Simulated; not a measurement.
# F2H5NSi2: molecular dynamics, part 2 of 2

Aim: follow the molecule's vibrations and see whether its bonds hold. The start is relaxed first. Runs: 250 steps of 0.5 fs at constant energy, with velocities drawn for 300 K; 250 steps of 0.5 fs under a Langevin thermostat at 1500 K. SMILES of the start: N[Si](F)(F)[SiH3].

RKS LDA/cc-pVDZ. Earlier steps stand in the parts before.

## Step 9: More of the same log: dynamics from the last frame of an earlier run

Output, continued (excerpt; [...] marks lines left out):

```text
md step   124: t =    62.00 fs  T =  1376.9 K  F+E_penalty+E_count = -22651.67325004 eV  E_kin = 1.779809 eV  (29 SCF iters)
[...]
md step   155: t =    77.50 fs  T =  1448.4 K  F+E_penalty+E_count = -22651.84602599 eV  E_kin = 1.872256 eV  (29 SCF iters)
[...]
md step   186: t =    93.00 fs  T =  1673.6 K  F+E_penalty+E_count = -22652.30995619 eV  E_kin = 2.163322 eV  (28 SCF iters)
[...]
md step   217: t =   108.50 fs  T =  1722.9 K  F+E_penalty+E_count = -22652.25171222 eV  E_kin = 2.226980 eV  (30 SCF iters)
[...]
md step   248: t =   124.00 fs  T =  1769.6 K  F+E_penalty+E_count = -22652.32541547 eV  E_kin = 2.287406 eV  (28 SCF iters)
md step   249: t =   124.50 fs  T =  1751.3 K  F+E_penalty+E_count = -22652.35633070 eV  E_kin = 2.263766 eV  (28 SCF iters)
[...]
Atom 0 at     0.151589    -0.145803    -0.005816 Å, force    -1.665997     0.598529    -2.362038 eV/Å
Atom 1 at     0.259431     0.032275     2.301666 Å, force    -0.739275     0.133641    -0.548858 eV/Å
Atom 2 at    -1.207525     0.512804     2.486567 Å, force     0.814100     0.332725     0.231476 eV/Å
Atom 3 at     0.184195    -1.307474     2.885847 Å, force     0.251702    -0.750224     0.448356 eV/Å
Atom 4 at     1.490200     0.823990     2.718427 Å, force    -0.426218     0.008543     0.102842 eV/Å
Atom 5 at     1.628794     0.222228    -0.613855 Å, force     0.321332     0.358799     0.149388 eV/Å
Atom 6 at    -1.193244     0.971949    -0.425828 Å, force     2.266742    -4.567486    -1.408203 eV/Å
Atom 7 at    -1.775943     0.957660    -1.264979 Å, force     0.126650     0.377480     0.114998 eV/Å
Atom 8 at    -1.164021     1.655947     0.237204 Å, force    -0.846338     3.296646     2.187611 eV/Å
Atom 9 at    -0.133470    -1.423170    -1.045974 Å, force    -0.102699     0.211346     1.084427 eV/Å
Dipole moment:    -0.292781     0.335885     0.455907 e Å
```

Wall time 3 min (4 threads of AMD EPYC 7R43 (Zen 3), shared host); peak memory 0.17 GiB.

## Step 10: Frames and traces

The trajectory, every 10 steps (energies from step 0):

```csv
time (fs),T (K),potential energy change (meV/atom)
0.0,1350,0.0
5.0,1135,34.1
10.0,788,87.3
15.0,884,70.8
20.0,878,70.7
25.0,651,68.0
30.0,1089,72.3
35.0,1500,79.0
40.0,1336,79.5
45.0,2167,126.2
50.0,1902,184.8
55.0,1636,135.7
60.0,1414,139.8
65.0,2262,118.9
70.0,1083,157.5
75.0,1542,112.9
80.0,1365,130.9
85.0,1015,147.1
90.0,1167,126.1
95.0,1836,85.1
100.0,1457,108.7
105.0,1796,112.6
110.0,1666,112.9
115.0,1147,128.6
120.0,1060,117.4
125.0,1862,78.6
```

time (fs), T (K) and a bar:
```
      0.0       1350 ############
      5.5       1052 #######
     11.0        886 ###
     16.5        979 #####
     21.5        708 
     27.0       1024 ######
     32.5       1466 ###############
     38.0       1543 ################
     43.5       1966 ########################
     49.0       1923 #######################
     54.5       1692 ###################
     60.0       1414 ##############
     65.0       2262 ##############################
     70.5        888 ###
     76.0       1489 ###############
     81.5       1209 ##########
     87.0       1140 ########
     92.5       1496 ###############
     98.0       1697 ###################
    103.5       1667 ###################
    108.5       1723 ####################
    114.0       1182 #########
    119.5       1003 ######
    125.0       1862 ######################
```

## Step 11: Snapshots as a file

Extended XYZ, with forces in eV/Å:

```xyz
10
time_fs=15.5 T=1204 dE=0.7219
Si   -0.028    0.081   -0.025   -1.508    1.198    0.000
Si    0.108    0.021    2.418    2.210   -0.461   -0.946
H    -0.881   -0.523    3.395   -0.534    0.388   -0.022
H     1.244   -1.037    2.641   -0.520    0.315   -0.322
H     1.006    1.245    2.772   -0.897   -0.257    0.048
F     1.505    0.265   -0.599   -0.135   -0.632    0.150
N    -0.912    1.498   -0.647    0.944   -3.631   -3.223
H    -0.844    1.660   -1.735   -0.156   -0.129    2.629
H    -1.019    2.294   -0.097   -0.211    2.198    1.271
F    -0.719   -1.298   -0.682    0.808    1.010    0.414
10
time_fs=31.0 T=1247 dE=0.5666
Si    0.009    0.051   -0.007   -1.121    0.226   -1.163
Si    0.214   -0.055    2.335   -0.726   -0.419    0.159
H    -1.036   -0.172    3.293    0.634   -0.056   -0.895
H     1.154   -1.218    2.594    0.050    0.303    0.156
H     0.743    1.318    2.590    0.425    0.178    0.224
F     1.503    0.287   -0.735   -0.751   -0.627    0.551
N    -0.938    1.491   -0.525   -0.540   -2.624    4.873
H    -0.590    1.722   -1.384    1.407    1.582   -3.568
H    -0.673    2.160    0.236   -0.253    0.171   -0.856
F    -0.685   -1.341   -0.668    0.874    1.265    0.519
10
time_fs=47.0 T=1891 dE=1.8891
Si    0.034    0.084   -0.043    0.114   -2.889    0.060
Si    0.217   -0.079    2.162   -0.709    1.631   -0.002
H    -1.313    0.222    2.092    0.577   -0.058    0.883
H     0.367   -1.535    2.147    0.499   -0.731    0.908
H     1.136    1.166    2.637   -0.796   -1.512   -0.101
F     1.485    0.191   -0.675    1.915    0.089   -1.333
N    -0.835    1.424   -0.299   -4.550    7.955    0.759
H    -1.101    2.266   -0.968    1.166   -2.761    0.345
H    -1.259    2.054    0.584    1.529   -2.848   -1.955
F    -0.560   -1.329   -0.748    0.254    1.123    0.436
10
time_fs=62.5 T=1402 dE=1.4030
Si    0.082    0.113   -0.113   -1.223    0.360    0.264
Si    0.204    0.052    2.089   -2.016   -0.257    0.204
H    -1.276    0.399    2.436    0.730    0.970    0.184
H     0.140   -1.057    2.968   -0.140   -2.347    0.582
H     1.489    0.387    2.587    1.438    1.687    0.722
F     1.619    0.200   -0.621    0.276    0.350   -0.809
N    -0.951    1.544   -0.198    4.058   -2.288   -1.385
H    -1.344    1.840   -1.042   -1.140    0.940   -1.934
H    -1.482    1.623    0.602   -1.999    0.400    2.553
F    -0.532   -1.228   -0.824    0.015    0.186   -0.379
10
time_fs=78.0 T=1425 dE=1.3316
Si    0.121    0.154   -0.146    0.394    0.239    0.866
Si    0.294    0.063    2.229   -0.792    3.255   -2.708
H    -0.688    1.015    2.884   -0.333   -0.152   -0.183
H     0.544   -0.926    3.102    0.601   -3.225    2.163
H     1.464    0.947    2.236    0.926    0.484    0.196
F     1.725    0.098   -0.719   -1.971    0.527    0.325
N    -1.056    1.476   -0.260    1.646   -1.020   -0.783
H    -1.506    1.726   -1.209    0.159   -0.405    2.199
H    -1.471    1.304    0.705   -0.628    0.853   -1.523
F    -0.539   -1.169   -0.814   -0.002   -0.557   -0.552
10
time_fs=94.0 T=1688 dE=0.7603
Si    0.127    0.077   -0.141   -2.030    0.386    1.122
Si    0.355    0.078    2.260    1.843   -0.720   -1.688
H    -0.571    0.630    3.223   -0.981    0.334    0.558
H     1.079   -1.166    2.709   -0.449   -0.320    0.122
H     1.606    0.909    2.266    0.061    0.549    0.111
F     1.665   -0.021   -0.699    0.093    0.886    0.020
N    -1.130    1.333   -0.321    2.562   -2.152   -1.488
H    -1.616    1.605   -1.164   -0.180    0.117   -0.644
H    -1.506    1.741    0.491   -0.555    0.852    1.727
F    -0.379   -1.225   -1.008   -0.363    0.068    0.160
10
time_fs=109.5 T=1511 dE=1.0637
Si   -0.004   -0.089   -0.097    2.421    1.142    0.243
Si    0.345    0.058    2.299   -0.117   -1.604   -0.300
H    -1.028    0.281    2.925    0.289    0.245    0.008
H     0.695   -1.472    2.780   -0.004    1.673   -0.379
H     1.381    1.190    2.627   -0.571   -0.780   -0.173
F     1.620   -0.050   -0.616   -0.642    1.079    0.889
N    -1.243    1.027   -0.483    0.283    2.123    2.304
H    -1.423    1.654   -1.265    0.125   -0.464   -1.083
H    -1.193    1.773    0.298   -0.324   -1.249   -0.723
F    -0.202   -1.254   -1.157   -1.461   -2.165   -0.787
10
time_fs=125.0 T=1862 dE=0.7855
Si    0.152   -0.146   -0.006   -1.666    0.599   -2.362
Si    0.259    0.032    2.302   -0.739    0.134   -0.549
H    -1.208    0.513    2.487    0.814    0.333    0.232
H     0.184   -1.308    2.886    0.252   -0.750    0.448
H     1.490    0.824    2.718   -0.426    0.009    0.103
F     1.629    0.222   -0.614    0.321    0.359    0.149
N    -1.193    0.972   -0.426    2.267   -4.567   -1.408
H    -1.776    0.958   -1.265    0.127    0.378    0.115
H    -1.164    1.656    0.237   -0.846    3.297    2.188
F    -0.134   -1.423   -1.046   -0.103    0.211    1.084
```

Reading of run 2. Against a set 1500 K the second half averages 1440 K with a spread of 288 K. The bonds all hold.

## Step 12: Summary of results

What follows sums up all 2 parts.

```
                                 quantity                                     value
                  relaxation of the start                  14 moves, 0.499 eV lower
                            run 1: length                       250 steps of 0.5 fs
  run 1: temperature, first and last step                             300 and 261 K
          run 1: temperature, second half              mean 175 K, from 94 to 261 K
     run 1: potential energy, second half   +13 meV/atom from this run's first step
run 1: largest change of the total energy                             0.16 meV/atom
            run 1: bonds formed or broken                                         0
                            run 2: length                       250 steps of 0.5 fs
  run 2: temperature, first and last step                           1350 and 1862 K
          run 2: temperature, second half           mean 1440 K, from 888 to 2262 K
     run 2: potential energy, second half  +124 meV/atom from this run's first step
            run 2: bonds formed or broken                                         0
```

Mean temperatures of the second halves: 175 K, 1440 K. No bond formed or broke in any run. A run of 125 fs with 10 atoms shows the motion but fixes no equilibrium value. The nuclei move classically, without zero-point motion, which matters most for hydrogen.
